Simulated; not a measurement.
# V3Te8Mo: one candidate of a structure search, part 3 of 3

The task: take a trial cell of V3Te8Mo to zero force and stress.

DFT PBE, scalar-relativistic, plane waves, PAW.

## (4) Changed: accuracy high

input.yaml reads:

```yaml
crystal:
  lattice:
    - [3.5930159814, 0.0, 0.0]
    - [-1.7965079907, 3.1116431161, 0.0]
    - [0.0, 0.0, 29.9011472]
  atoms:
    - { symbol: V, position: [0.3333333333, 0.6666666667, 0.250118], spin: 1.1 }
    - { symbol: V, position: [0.6666666667, 0.3333333333, 0.500386], spin: 1.11 }
    - { symbol: V, position: [0.3333333333, 0.6666666667, 0.749437], spin: -1.11 }
    - { symbol: Te, position: [0.3333333333, 0.6666666667, 0.940037] }
    - { symbol: Te, position: [0.3333333333, 0.6666666667, 0.441727] }
    - { symbol: Te, position: [0.6666666667, 0.3333333333, 0.690777] }
    - { symbol: Te, position: [0.6666666667, 0.3333333333, 0.19147] }
    - { symbol: Te, position: [0.3333333333, 0.6666666667, 0.060083] }
    - { symbol: Te, position: [0.3333333333, 0.6666666667, 0.559026] }
    - { symbol: Te, position: [0.6666666667, 0.3333333333, 0.808095] }
    - { symbol: Te, position: [0.6666666667, 0.3333333333, 0.308783] }
    - { symbol: Mo, position: [0.6666666667, 0.3333333333, 6.0e-05] }
basis:
  ecutwfc: 420
kpoints:
  mp_grid: { grid: [12, 12, 2] }
hamiltonian:
  xc: pbe
scf:
  occupations: { method: gaussian, width: 0.01 }
output:
  forces: true
  eigenvalues: true
  stress: true
magnetization:
  spin_polarized: true
accuracy: high
```

Started as:

```console
$ dft run input.yaml --threads 4 --pin off --max-ram 8192MiB --backend cpu --events-out ev --progress --plain --runs-dir out
```

What it wrote:

```text
Warning: RAYON_NUM_THREADS=4 ignored (pool sized by the plan → 4); use --threads N
Engine: dft, aarch64-unknown-linux-gnu
Pseudopotentials: kind: paw
Pseudopotential: V, paw, valence charge 13, recommended cutoff 420 eV (normal), V.paw
Pseudopotential: Te, paw, valence charge 16, recommended cutoff 420 eV (normal), Te.paw
Pseudopotential: Mo, paw, valence charge 14, recommended cutoff 420 eV (normal), Mo.paw
Functional definition: PBE
  parameter kappa = 0.804
  parameter beta = 0.06672455060314922
  exchange = pbe_x(kappa = kappa, mu = beta*pi^2/3)
  correlation = pbe_c(beta = beta)
Crystal: 12 atoms, lattice volume = 334.300 Å³
Basis set: ecut = 420 eV, 6459 PW (Γ), exchange–correlation on 60×60×450 points (8 copies of the dense FFT grid, shifted against one another)
Bands: 111, of which v1, the nominal top of the filled ones, is band 91 counted from 1 (90 counted from 0)
Symmetry: 6 space group operations
Space group: P3m1 (ITA 156), of the structure as read, at distance tolerance 6.9e-5 Å
Magnetic group: BNS 156.49 (UNI 1279), of the structure as read, at distance tolerance 6.9e-5 Å
k-points: 38 of 288 (time reversal used)
Non-local potential: V, projectors of the file, l = 0: 3, l = 1: 2, l = 2: 3, l = 3: 1
Non-local potential: Te, projectors of the file, l = 0: 2, l = 1: 2, l = 2: 2, l = 3: 2
Non-local potential: Mo, projectors of the file, l = 0: 3, l = 1: 2, l = 2: 2, l = 3: 1
PAW form: soft (Blöchl's): semilocal exchange-correlation on the pseudo side does not see the compensation charge
PAW one-centre angular grid: V, 590 points (default); XC on 64 Gauss nodes
PAW one-centre angular grid: Te, 590 points (default); XC on 64 Gauss nodes
PAW one-centre angular grid: Mo, 590 points (default); XC on 64 Gauss nodes
Starting moments: Σ|m| = 3.32 μB on 3 of 12 sites
Initial wavefunctions: pseudopotential atomic-orbital guess
Functional: x = pbe(κ = 0.804, μ = 0.2195149727645171), c = pbe(β = 0.06672455060314922)
SCF iter   1: F=—  HF=-69537.487304 eV  |F-HF|=—  |Δ(HF+E_count)|=         —  Δρ=2.12e-2 (↑2.12e-2 ↓2.03e-2)  dr2=1.65e1  dr2_m=2.25e-1  M=0.797 μB ∫|m|=2.789 μB  β_m=0.30  ethr=3.10e-3  ⟨swp⟩=6.1  Hψ=30153  notcnv=0  defer=63
Mixer restart at iter 1: flushing history
preconditioner: auto → Kerker (q_TF=auto, 2.463 Å⁻¹)  [metal: Δε(μ)=0.002 eV  Ē_g=6.907 eV  σ=0.010 eV  W_gap=0.13  n_scr=100 (ndim 8)  ℏωp=16.9 eV  f_vac=0.075  D(μ)=20.56/eV (n_scr^D=180)]
spin=Collinear: Kerker preconditioning applied to the charge; magnetization (m = ρ↑ − ρ↓) channel mixes plain (no charge-response kernel on spin).
SCF iter   2: F=—  HF=-69536.481212 eV  |F-HF|=—  |Δ(HF+E_count)|=    1.01e0  Δρ=1.15e-2 (↑1.11e-2 ↓1.15e-2)  dr2=4.31e0  dr2_m=3.87e-2  M=0.841 μB ∫|m|=3.264 μB  β_m=0.40  ethr=3.10e-3  ⟨swp⟩=2.0  Hψ=10793  notcnv=0  defer=1075
SCF iter   3: F=—  HF=-69536.624715 eV  |F-HF|=—  |Δ(HF+E_count)|=   1.44e-1  Δρ=8.22e-3 (↑8.20e-3 ↓8.22e-3)  dr2=3.71e0  dr2_m=1.37e-2  M=0.914 μB ∫|m|=3.542 μB  β_m=0.70  ethr=2.38e-3  ⟨swp⟩=2.0  Hψ=8766  notcnv=0  defer=1112
SCF iter   4: F=—  HF=-69536.768545 eV  |F-HF|=—  |Δ(HF+E_count)|=   1.44e-1  Δρ=4.33e-3 (↑4.33e-3 ↓4.10e-3)  dr2=1.72e0  dr2_m=4.36e-3  M=0.997 μB ∫|m|=3.804 μB  β_m=0.85  ethr=2.05e-3  ⟨swp⟩=2.4  Hψ=9956  notcnv=0  defer=1108
SCF iter   5: F=—  HF=-69536.413687 eV  |F-HF|=—  |Δ(HF+E_count)|=   3.55e-1  Δρ=2.59e-3 (↑2.59e-3 ↓2.14e-3)  dr2=1.82e-1  dr2_m=1.87e-3  M=0.972 μB ∫|m|=4.130 μB  β_m=0.92  ethr=9.48e-4  ⟨swp⟩=2.8  Hψ=11488  notcnv=0  defer=1149
SCF iter   6: F=—  HF=-69536.494305 eV  |F-HF|=—  |Δ(HF+E_count)|=         —  Δρ=2.19e-3 (↑2.16e-3 ↓2.19e-3)  dr2=1.10e-1  dr2_m=2.83e-4  M=1.000 μB ∫|m|=4.144 μB  β_m=0.92  ethr=1.01e-4  ⟨swp⟩=2.1  Hψ=9773  notcnv=0  defer=1145
SCF iter   7: F=—  HF=-69536.493463 eV  |F-HF|=—  |Δ(HF+E_count)|=   8.42e-4  Δρ=6.32e-4 (↑6.24e-4 ↓6.32e-4)  dr2=1.75e-2  dr2_m=2.86e-4  M=1.000 μB ∫|m|=4.191 μB  β_m=0.96  ethr=6.09e-5  ⟨swp⟩=3.0  Hψ=11127  notcnv=0  defer=1145
SCF iter   8: F=—  HF=-69536.495353 eV  |F-HF|=—  |Δ(HF+E_count)|=   1.89e-3  Δρ=5.87e-4 (↑5.07e-4 ↓5.87e-4)  dr2=9.50e-3  dr2_m=1.37e-5  M=1.000 μB ∫|m|=4.226 μB  β_m=0.98  ethr=9.66e-6  ⟨swp⟩=2.0  Hψ=11610  notcnv=0  defer=1154
SCF iter   9: F=—  HF=-69536.496560 eV  |F-HF|=—  |Δ(HF+E_count)|=   1.21e-3  Δρ=2.36e-4 (↑1.70e-4 ↓2.36e-4)  dr2=1.48e-3  dr2_m=2.62e-5  M=1.000 μB ∫|m|=4.218 μB  β_m=0.99  ethr=5.25e-6  ⟨swp⟩=2.2  Hψ=15073  notcnv=0  defer=1154
[... 18 lines left out ...]
SCF iter  27: F=—  HF=-69536.496917 eV  |F-HF|=—  |Δ(HF+E_count)|=  1.02e-10  Δρ=1.07e-7 (↑1.07e-7 ↓9.91e-8)  dr2=2.67e-9  dr2_m=1.11e-12  M=1.000 μB ∫|m|=4.210 μB  β_m=0.96  ethr=2.08e-12  ⟨swp⟩=2.0  Hψ=14753  notcnv=0
SCF iter  28: F=—  HF=-69536.496917 eV  |F-HF|=—  |Δ(HF+E_count)|=  1.46e-11  Δρ=9.31e-8 (↑7.70e-8 ↓9.31e-8)  dr2=2.05e-9  dr2_m=9.83e-13  M=1.000 μB ∫|m|=4.210 μB  β_m=0.98  ethr=1.47e-12  ⟨swp⟩=1.4  Hψ=8479  notcnv=0
SCF iter  29: F=—  HF=-69536.496917 eV  |F-HF|=—  |Δ(HF+E_count)|=  4.37e-11  Δρ=1.02e-7 (↑6.77e-8 ↓1.02e-7)  dr2=1.03e-9  dr2_m=1.76e-12  M=1.000 μB ∫|m|=4.210 μB  β_m=0.99  ethr=1.14e-12  ⟨swp⟩=2.0  Hψ=9241  notcnv=0
SCF iter  30: F=—  HF=-69536.496917 eV  |F-HF|=—  |Δ(HF+E_count)|=    0.00e0  Δρ=5.11e-8 (↑5.11e-8 ↓3.97e-8)  dr2=7.19e-10  dr2_m=5.03e-13  M=1.000 μB ∫|m|=4.210 μB  β_m=0.94  ethr=1.00e-12  ⟨swp⟩=1.6  Hψ=8681  notcnv=0
SCF iter  31: F=—  HF=-69536.496917 eV  |F-HF|=—  |Δ(HF+E_count)|=  5.82e-11  Δρ=1.10e-7 (↑1.10e-7 ↓7.75e-8)  dr2=8.33e-10  dr2_m=1.15e-12  M=1.000 μB ∫|m|=4.210 μB  β_m=0.89  ethr=1.00e-12  ⟨swp⟩=1.0  Hψ=8453  notcnv=0
SCF iter  32: F=—  HF=-69536.496917 eV  |F-HF|=—  |Δ(HF+E_count)|=  2.91e-11  Δρ=4.55e-8 (↑4.55e-8 ↓3.45e-8)  dr2=6.02e-10  dr2_m=2.29e-13  M=1.000 μB ∫|m|=4.210 μB  β_m=0.94  ethr=1.00e-12  ⟨swp⟩=1.0  Hψ=8436  notcnv=0
SCF iter  33: F=—  HF=-69536.496917 eV  |F-HF|=—  |Δ(HF+E_count)|=  1.46e-11  Δρ=3.18e-8 (↑3.18e-8 ↓2.68e-8)  dr2=4.53e-10  dr2_m=7.57e-14  M=1.000 μB ∫|m|=4.210 μB  β_m=0.97  ethr=1.00e-12  ⟨swp⟩=1.0  Hψ=8436  notcnv=0
SCF iter  34: F=—  HF=-69536.496917 eV  |F-HF|=—  |Δ(HF+E_count)|=  4.37e-11  Δρ=7.24e-8 (↑6.00e-8 ↓7.24e-8)  dr2=3.15e-10  dr2_m=3.92e-13  M=1.000 μB ∫|m|=4.210 μB  β_m=0.98  ethr=1.00e-12  ⟨swp⟩=1.0  Hψ=8436  notcnv=0
SCF iter  35: F=—  HF=-69536.496917 eV  |F-HF|=—  |Δ(HF+E_count)|=  1.46e-11  Δρ=1.05e-7 (↑1.05e-7 ↓9.13e-8)  dr2=2.37e-10  dr2_m=1.00e-12  M=1.000 μB ∫|m|=4.210 μB  β_m=0.93  ethr=1.00e-12  ⟨swp⟩=1.0  Hψ=8436  notcnv=0
SCF iter  36: F=-69536.496917 eV  HF=-69536.496917 eV  |F-HF|=7.28e-11  |Δ(HF+E_count)|=    0.00e0  Δρ=5.12e-8 (↑5.12e-8 ↓4.96e-8)  dr2=6.87e-11  dr2_m=2.83e-13  M=1.000 μB ∫|m|=4.210 μB  ethr=1.00e-12  ⟨swp⟩=3.2  Hψ=22204  notcnv=0
SCF 1 converged in 36 iterations: F = -69536.496917 eV  dr2 = 6.87e-11
SCF converged after 36 iterations
Magnetization: 1.0000 μB (91.0000 up, 90.0000 down)
Absolute magnetization: 4.2203 μB (∫|ρ↑−ρ↓|, with the PAW one-centre terms)
Spin contamination: 1.1433 ħ² per cell (⟨S²⟩ above its minimum at these occupations)
Per-site moments (μB) at R_I (Å): [(1.0075654762144934, 1.1204912803400167), (1.0085932126898227, 1.1204275801036805), (-1.009622879412026, 1.1205709127619885), (-0.00015261928491269955, 1.1315143218120405), (-0.06251787217940735, 1.1205788764396385), (0.062454541379279346, 1.1205868401964552), (-0.061612786320421796, 1.1204912803400167), (0.0002987591298570846, 1.1315143218120403), (-0.06187058647298372, 1.1204275801036805), (0.06217641323672675, 1.1205709127619885), (-0.06249336280440406, 1.1206266601679746), (8.593296127456097e-5, 1.1315143218120403)]
Free energy (F): -69536.496917 eV
Harris-Foulkes:  -69536.496917 eV  (|F-HF|=7.28e-11)
Internal energy: -69536.496917 eV  (E = F + TS)
E sigma→0 (E₀):  -69536.496917 eV
Fermi energy:    9.647082 eV
--- Per-component energies (eV) ---
  E_band       = -2862.956014
  E_kinetic    = 2892.696847
  E_local      = -18379.721453  (includes V_loc(G=0)·N_el)
  E_nonlocal   = -2469.103144
  E_hartree    = 10216.777099
  E_xc         = -1567.603748
  E_vxc        = -1556.125652  (∫ρ·V_xc dr)
  E_paw        = -43843.194517  (= ΣΔE_a)
  E_vpaw       = -3784.255880  (= ΣTr[D̂ρ^β])
  E_aug_tail   = -0.000773  (compensation charges beyond the density's cutoff)
  E_ewald      = -16386.347228
  E_smearing   = -0.000000  (= −TS)
  E_closure    = 0.000000  (closes the sum)
  Σ components = -69536.496917   (vs F -69536.496917, Δ=0.00e0)
--- Forces (eV/Å), atoms counted from 1 ---
  atom   1  V     -0.00000000     0.00000000    -0.00382057
  atom   2  V      0.00000000    -0.00000000     0.00307612
  atom   3  V      0.00000000     0.00000000    -0.00101550
  atom   4  Te     0.00000000     0.00000000     0.00020252
  atom   5  Te     0.00000000     0.00000000    -0.00750990
  atom   6  Te     0.00000000     0.00000000    -0.00443440
  atom   7  Te    -0.00000000    -0.00000000    -0.00220412
  atom   8  Te    -0.00000000     0.00000000    -0.00081766
  atom   9  Te    -0.00000000     0.00000000     0.00539009
  atom  10  Te     0.00000000    -0.00000000     0.00385678
  atom  11  Te     0.00000000    -0.00000000     0.00718220
  atom  12  Mo     0.00000000    -0.00000000     0.00009420
  max |Σ_I F_I| component: 2.37e-7 eV/Å
--- Stress (GPa, compression-positive) ---
       -0.011693       0.000000       0.000000
        0.000000      -0.011693      -0.000000
       -0.000000      -0.000000       0.034649
  P = ⅓ Tr σ = 0.0038 GPa (0.038 kbar)
--- Band table (eV; the first three rows and the last of 76) ---
  k-point 0 ↑: bands = ["-55.0543", "-55.0523", "-54.0397", "-51.0826", "-28.9524", "-28.9524", "-28.9505", "-28.9505", "-28.8064", "-28.8047", "-27.9098", "-27.9098", "-27.8870", "-26.8670", "-26.8670", "-26.8564", "-26.8564", "-26.8080", "-26.8080", "-26.8025", "-26.8025", "-26.8004", "-26.8004", "-26.7920", "-26.7920", "-26.7864", "-26.7864", "-26.7854", "-26.7854", "-26.7812", "-26.7812", "-26.7800", "-26.7800", "-26.7790", "-26.7698", "-26.7475", "-26.7475", "-26.7405", "-26.7405", "-26.7399", "-26.7298", "-26.7298", "-26.7291", "-26.7291", "-26.7276", "-26.7261", "-26.7261", "-26.7250", "-26.7250", "-26.7222", "-26.7214", "-26.7096", "-26.7087", "-25.2049", "-25.1083", "-25.1083", "-2.8549", "-2.8053", "-2.7988", "-2.7418", "-1.9582", "-1.8651", "-1.8407", "-1.7616", "4.5285", "4.7901", "4.9112", "5.2983", "7.3521", "7.9340", "7.9340", "8.0595", "8.1153", "8.2626", "8.2626", "8.2651", "8.2651", "8.7041", "8.7041", "8.9068", "8.9068", "9.0366", "9.0518", "9.0518", "9.0567", "9.0567", "9.1788", "9.4734", "9.4734", "9.4947", "9.5501", "10.4718", "12.3815", "12.3815", "12.4084", "12.4084", "12.4178", "12.4178", "12.4526", "12.4526", "12.4950", "12.4950", "12.5615", "12.5615", "12.7024", "12.7024", "12.8391", "12.8391", "14.6525", "15.2935", "15.3964"]
  k-point 1 ↑: bands = ["-55.0543", "-55.0523", "-54.0397", "-51.0826", "-28.9524", "-28.9524", "-28.9505", "-28.9505", "-28.8064", "-28.8047", "-27.9098", "-27.9098", "-27.8870", "-26.8670", "-26.8670", "-26.8564", "-26.8564", "-26.8080", "-26.8080", "-26.8025", "-26.8025", "-26.8004", "-26.8004", "-26.7920", "-26.7920", "-26.7864", "-26.7864", "-26.7854", "-26.7854", "-26.7812", "-26.7812", "-26.7800", "-26.7800", "-26.7790", "-26.7698", "-26.7475", "-26.7475", "-26.7405", "-26.7405", "-26.7399", "-26.7298", "-26.7298", "-26.7291", "-26.7291", "-26.7276", "-26.7261", "-26.7261", "-26.7250", "-26.7250", "-26.7222", "-26.7214", "-26.7096", "-26.7087", "-25.2049", "-25.1083", "-25.1083", "-2.8472", "-2.8317", "-2.7664", "-2.7556", "-1.9448", "-1.9030", "-1.8031", "-1.7746", "4.5761", "4.6561", "5.0806", "5.2086", "7.5564", "7.5992", "7.9340", "7.9340", "8.2626", "8.2626", "8.2651", "8.2651", "8.6136", "8.6800", "8.7041", "8.7041", "8.9068", "8.9068", "9.0518", "9.0518", "9.0567", "9.0567", "9.3472", "9.4367", "9.4734", "9.4734", "9.5602", "10.4722", "12.3815", "12.3815", "12.4083", "12.4083", "12.4179", "12.4179", "12.4526", "12.4526", "12.4950", "12.4950", "12.5615", "12.5615", "12.7024", "12.7024", "12.8391", "12.8391", "14.7743", "14.9744", "15.6050"]
  k-point 2 ↑: bands = ["-55.0541", "-55.0522", "-54.0396", "-51.0821", "-28.9545", "-28.9531", "-28.9526", "-28.9512", "-28.8067", "-28.8051", "-27.9117", "-27.9105", "-27.8881", "-26.8663", "-26.8657", "-26.8573", "-26.8553", "-26.8072", "-26.8069", "-26.8030", "-26.8027", "-26.8009", "-26.7997", "-26.7935", "-26.7921", "-26.7860", "-26.7854", "-26.7850", "-26.7843", "-26.7814", "-26.7803", "-26.7802", "-26.7791", "-26.7786", "-26.7692", "-26.7476", "-26.7469", "-26.7418", "-26.7401", "-26.7387", "-26.7299", "-26.7299", "-26.7292", "-26.7292", "-26.7271", "-26.7265", "-26.7260", "-26.7254", "-26.7249", "-26.7215", "-26.7207", "-26.7091", "-26.7081", "-25.2010", "-25.1160", "-25.1097", "-2.7675", "-2.7185", "-2.7119", "-2.6554", "-1.8874", "-1.7953", "-1.7727", "-1.6929", "4.6250", "4.8848", "5.0010", "5.3874", "7.3348", "7.7264", "7.9730", "8.0075", "8.0432", "8.0660", "8.0720", "8.3065", "8.3101", "8.5641", "8.5819", "8.6311", "8.8963", "8.9341", "8.9582", "8.9643", "9.0026", "9.1773", "9.2084", "9.3581", "9.3937", "9.4814", "9.5211", "10.4317", "11.8980", "11.9196", "11.9933", "12.0071", "12.1335", "12.1807", "12.2052", "12.2210", "12.3044", "12.3721", "12.4172", "12.4562", "12.5136", "12.5401", "12.6485", "12.6560", "14.9421", "15.6725", "15.7156"]
  k-point 37 ↓: bands = ["-55.0565", "-54.0337", "-54.0308", "-51.0750", "-28.9823", "-28.9782", "-28.8175", "-27.9340", "-27.9312", "-27.9222", "-27.9193", "-27.9014", "-27.8986", "-26.8691", "-26.8515", "-26.8470", "-26.8466", "-26.8196", "-26.8085", "-26.7968", "-26.7964", "-26.7944", "-26.7943", "-26.7934", "-26.7932", "-26.7914", "-26.7902", "-26.7841", "-26.7829", "-26.7822", "-26.7815", "-26.7804", "-26.7754", "-26.7735", "-26.7599", "-26.7488", "-26.7480", "-26.7468", "-26.7459", "-26.7402", "-26.7381", "-26.7304", "-26.7294", "-26.7284", "-26.7278", "-26.7268", "-26.7258", "-26.7227", "-26.7220", "-26.7160", "-26.7128", "-26.7120", "-26.7054", "-25.2029", "-25.1645", "-25.1412", "-0.7668", "-0.7661", "-0.7222", "-0.7207", "-0.4521", "-0.2009", "-0.1996", "-0.1388", "5.2722", "5.3938", "5.4645", "5.6146", "5.6169", "5.7965", "5.8229", "5.8438", "5.8852", "5.9402", "5.9675", "5.9901", "6.5533", "6.6036", "6.6081", "6.6929", "6.8184", "6.9185", "7.0162", "7.0341", "7.9669", "8.4135", "8.6163", "8.6177", "9.4810", "9.6140", "9.9930", "10.4171", "10.4535", "10.6126", "10.9367", "11.0485", "11.2376", "11.2394", "11.3789", "11.5588", "11.6595", "11.8774", "11.8793", "12.0161", "12.4728", "12.8326", "12.8335", "13.3960", "13.6299", "13.8940", "14.4321"]
```

Run time: 4.9 min. Hardware: 4 threads of Arm Neoverse V2, shared host; peak memory 2.4 GiB.

```
    run     ending  energy change  pressure (GPa)  gap (eV)  abs. moment (μB)  force (eV/Å)  cycles     time
 step 3  converged              0             0.0      0.07              4.22          0.01       -    6 min
variant  converged   0.0 meV/atom             0.0      0.07              4.22          0.01      36  4.9 min
```

The changed input (accuracy level) leaves the energy the same to the digits printed.

## (5) Summary of results

The summary covers parts 1 to 3.

```
                              quantity                                                                        value
symmetry at the end (tolerance 0.02 Å)                                                  space group P-6m2 (No. 187)
                     conventional cell  a = 3.593 Å, b = 3.593 Å, c = 29.901 Å, α = 90.00°, β = 90.00°, γ = 120.00°
                                volume                                                                27.86 Å³/atom
              energy over the elements                                                                -0.30 eV/atom
                       gap on the mesh                                                                      0.07 eV
                          total moment                                                                 1.00 μB/cell
```

A negative formation energy is needed for stability but isn't enough; other structures and compounds were not set against it here. No finished test with a distortion of lower symmetry is shown, so the end may be a saddle point. These runs have no spin-orbit coupling; with Te it would split and shift bands. Layers here are held mostly by dispersion, which this level lacks, so their spacing and the stiffness across them are unreliable there. Other magnetic orders were not searched.
